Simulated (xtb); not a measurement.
**[B10SnH10]2− ([closo-8-SnB10 (no H on Sn)]2-): GFN2-xTB**

Aim: a structure relaxation of [B10SnH10]2− ([closo-8-SnB10 (no H on Sn)]2-). 

The results are computed with xtb 6.7.1.

5 further runs of the same task are left out: 5 set aside as unsound or not needed.

## 1. Starting point

The species is [B10SnH10]2− (21 atoms), meant as a singlet with charge -2. All atoms were displaced at random from a relaxed shape. The run starts from this shape.

Some bond lengths: B2–B3 1.717 Å, B1–B6 1.655 Å, B5–B6 1.618 Å, B6–B7 1.770 Å, B1–B9 1.784 Å, B3–B9 1.715 Å, B6–B9 1.686 Å, B1–Sn10 2.491 Å, B4–Sn10 2.252 Å, B5–Sn10 2.288 Å, B8–Sn10 2.296 Å, B2–B11 1.646 Å, B4–B11 1.813 Å, B7–B11 1.750 Å, B8–B11 1.604 Å, B1–H12 1.140 Å. Some angles: B2–B3–B9 64.7°, B3–B2–B11 117.7°, B1–B6–B5 76.8°, B1–B6–B7 110.6°, B1–B6–B9 64.5°, B5–B6–B7 79.5°, B5–B6–B9 117.9°, B7–B6–B9 71.9°, B6–B1–B9 58.6°, B6–B1–Sn10 106.9°.

## 2. A geometry optimisation at GFN2-xTB

The input, input.xyz:

```xyz
21
[closo-8-SnB10 (no H on Sn)]2-
B      1.89491000     0.19374000     0.03934000
B     -0.84422000     0.81592000    -0.93247000
B      0.58908000     1.46281000    -0.24328000
B     -0.94803000     1.38965000     0.79658000
B      0.81928000    -1.18744000     1.07128000
B      1.16593000    -1.18704000    -0.50901000
B     -0.59150000    -0.98281000    -0.56377000
B     -0.93749000    -0.45404000     1.27271000
B      0.82724000     0.20981000    -1.38975000
Sn     0.75110000     0.82321000     2.16120000
B     -1.88160000     0.01840000     0.06576000
H      3.02741000     0.31261000     0.10257000
H     -1.24392000     1.51979000    -2.01801000
H      1.03575000     2.65229000    -0.44758000
H     -1.66194000     2.31061000     1.06422000
H      1.00360000    -2.18909000     1.72783000
H      1.81407000    -2.16564000    -1.06680000
H     -1.00537000    -2.04929000    -1.07096000
H     -1.48683000    -1.07002000     2.30721000
H      1.26613000     0.42250000    -2.44036000
H     -3.07046000    -0.17446000    -0.07602000
```

Launch:

```bash
$ xtb input.xyz -c -2 -o tight --gfn 2 > input.out
```

Standard output:

```text
* xtb version 6.7.1
[...]
          :  # basis functions                  60          :
[...]
          :  # electrons                        46          :
[...]
          :  Hamiltonian                  GFN2-xTB          :
[...]
          :  net charge                         -2          :
          :  unpaired electrons                  0          :
[...]
   *** convergence criteria satisfied after 26 iterations ***
[...]
   *** GEOMETRY OPTIMIZATION CONVERGED AFTER 17 ITERATIONS ***
[...]
   *** convergence criteria satisfied after 3 iterations ***
[...]
         ::                     SUMMARY                     ::
         :::::::::::::::::::::::::::::::::::::::::::::::::::::
         :: total energy             -19.776264119832 Eh    ::
         :: gradient norm              0.000314717417 Eh/a0 ::
         :: HOMO-LUMO gap              2.432023469479 eV    ::
         ::.................................................::
         :: SCC energy               -19.940031551121 Eh    ::
         :: -> isotropic ES            0.489278292728 Eh    ::
         :: -> anisotropic ES         -0.027821122304 Eh    ::
         :: -> anisotropic XC          0.008703458565 Eh    ::
         :: -> dispersion             -0.036514864493 Eh    ::
         :: repulsion energy           0.163767431289 Eh    ::
         :: add. restraining           0.000000000000 Eh    ::
         :: total charge              -2.000000000000 e     ::
         :::::::::::::::::::::::::::::::::::::::::::::::::::::
[...]
        23        2.0000            0.0109449               0.2978 (HOMO)
        24                          0.1003201               2.7298 (LUMO)
[...]
     #   Z          covCN         q      C6AA      α(0)
     1   5 B        5.131     0.122    20.612     7.315
     2   5 B        5.150     0.088    21.166     7.413
     3   5 B        5.252     0.111    20.793     7.347
     4   5 B        5.140     0.122    20.610     7.315
     5   5 B        4.807     0.109    20.812     7.351
     6   5 B        4.711     0.057    21.716     7.508
     7   5 B        5.117     0.116    20.709     7.332
     8   5 B        4.807     0.109    20.813     7.351
     9   5 B        5.146     0.089    21.165     7.413
    10  50 Sn       4.213    -0.359   357.453    34.470
    11   5 B        4.711     0.057    21.712     7.508
    12   1 H        0.923    -0.245    14.949     6.047
    13   1 H        0.913    -0.277    18.956     6.810
    14   1 H        0.921    -0.260    16.719     6.395
[...]
     #   Z sym  total        # sym  WBO       # sym  WBO       # sym  WBO
 ---------------------------------------------------------------------------
     1   5 B    3.657 --    12 H    0.943     6 B    0.569     9 B    0.568
                             3 B    0.553    10 Sn   0.485     5 B    0.438
     2   5 B    3.683 --    13 H    0.904    11 B    0.717     3 B    0.580
                             4 B    0.567     9 B    0.474     7 B    0.382
     3   5 B    3.656 --    14 H    0.944     9 B    0.580     2 B    0.580
                             1 B    0.553     4 B    0.552    10 Sn   0.367
     4   5 B    3.658 --    15 H    0.943    11 B    0.569     2 B    0.567
                             3 B    0.552    10 Sn   0.485     8 B    0.441
     5   5 B    3.651 --    16 H    0.938     6 B    0.794     8 B    0.511
                            10 Sn   0.452     1 B    0.438     7 B    0.412
     6   5 B    3.688 --    17 H    0.905     5 B    0.794     9 B    0.717
                             7 B    0.581     1 B    0.569
     7   5 B    3.660 --    18 H    0.896     6 B    0.581    11 B    0.581
[...]
molecular dipole:
                 x           y           z       tot (Debye)
 q only:       -0.177      -0.251      -0.112
   full:       -1.112      -1.237      -2.632       7.912
molecular quadrupole (traceless):
[...]
          | TOTAL ENERGY              -19.776264119832 Eh   |
          | GRADIENT NORM               0.000314717417 Eh/α |
          | HOMO-LUMO GAP               2.432023469479 eV   |
           -------------------------------------------------
[...]
```

Standard error:

```text
normal termination of xtb
```

Run time: 0.94 s. Hardware: 1 thread of Intel Xeon at 2.50GHz (Skylake/Cascade Lake), shared host.

Steps, from the record of the run:

```csv
step,energy from the first frame kept (eV)
0,0.0000
1,-0.6489
2,-0.8333
3,-0.8533
4,-0.8628
5,-0.8664
6,-0.8684
7,-0.8691
8,-0.8695
9,-0.8697
10,-0.8698
11,-0.8699
12,-0.8700
13,-0.8701
14,-0.8702
15,-0.8702
16,-0.8702
```

After the run. Some bond lengths: B2–B3 1.757 Å, B2–B4 1.757 Å, B1–B6 1.730 Å, B5–B6 1.645 Å, B6–B7 1.721 Å, B1–B9 1.755 Å, B3–B9 1.756 Å, B6–B9 1.665 Å, B1–Sn10 2.389 Å, B4–Sn10 2.390 Å, B5–Sn10 2.419 Å, B8–Sn10 2.415 Å, B2–B11 1.665 Å, B4–B11 1.729 Å, B7–B11 1.721 Å, B8–B11 1.645 Å. Some angles: B2–B3–B9 62.2°, B3–B2–B4 63.1°, B3–B2–B11 113.8°, B4–B2–B11 60.6°, B2–B4–Sn10 118.3°, B2–B4–B11 57.1°, Sn10–B4–B11 116.4°, B1–B6–B5 71.8°, B1–B6–B7 105.6°, B1–B6–B9 62.2°.

## 3. Summary of results

Level: GFN2-xTB.

| quantity | value |
| --- | --- |
| total energy at the end | -19.77626 Eh |
| HOMO energy | 0.30 eV |
| LUMO energy | 2.73 eV |
| HOMO–LUMO gap | 2.43 eV |
| dispersion energy | -95.87 kJ/mol |
| mean polarisability (D4 model) | 172.8 bohr³ |

At the final geometry: Some bond lengths: B2–B3 1.757 Å, B2–B4 1.757 Å, B1–B6 1.730 Å, B5–B6 1.645 Å, B6–B7 1.721 Å, B1–B9 1.755 Å, B3–B9 1.756 Å, B6–B9 1.665 Å, B1–Sn10 2.389 Å, B4–Sn10 2.390 Å, B5–Sn10 2.419 Å, B8–Sn10 2.415 Å, B2–B11 1.665 Å, B4–B11 1.729 Å, B7–B11 1.721 Å, B8–B11 1.645 Å. Some angles: B2–B3–B9 62.2°, B3–B2–B4 63.1°, B3–B2–B11 113.8°, B4–B2–B11 60.6°, B2–B4–Sn10 118.3°, B2–B4–B11 57.1°, Sn10–B4–B11 116.4°, B1–B6–B5 71.8°, B1–B6–B7 105.6°, B1–B6–B9 62.2°. The optimisation took 17 steps and changed the energy by -0.870 eV. The HOMO lies at positive energy, 0.30 eV: the electron is unbound at this level or held by a compact basis; values depend on the basis.
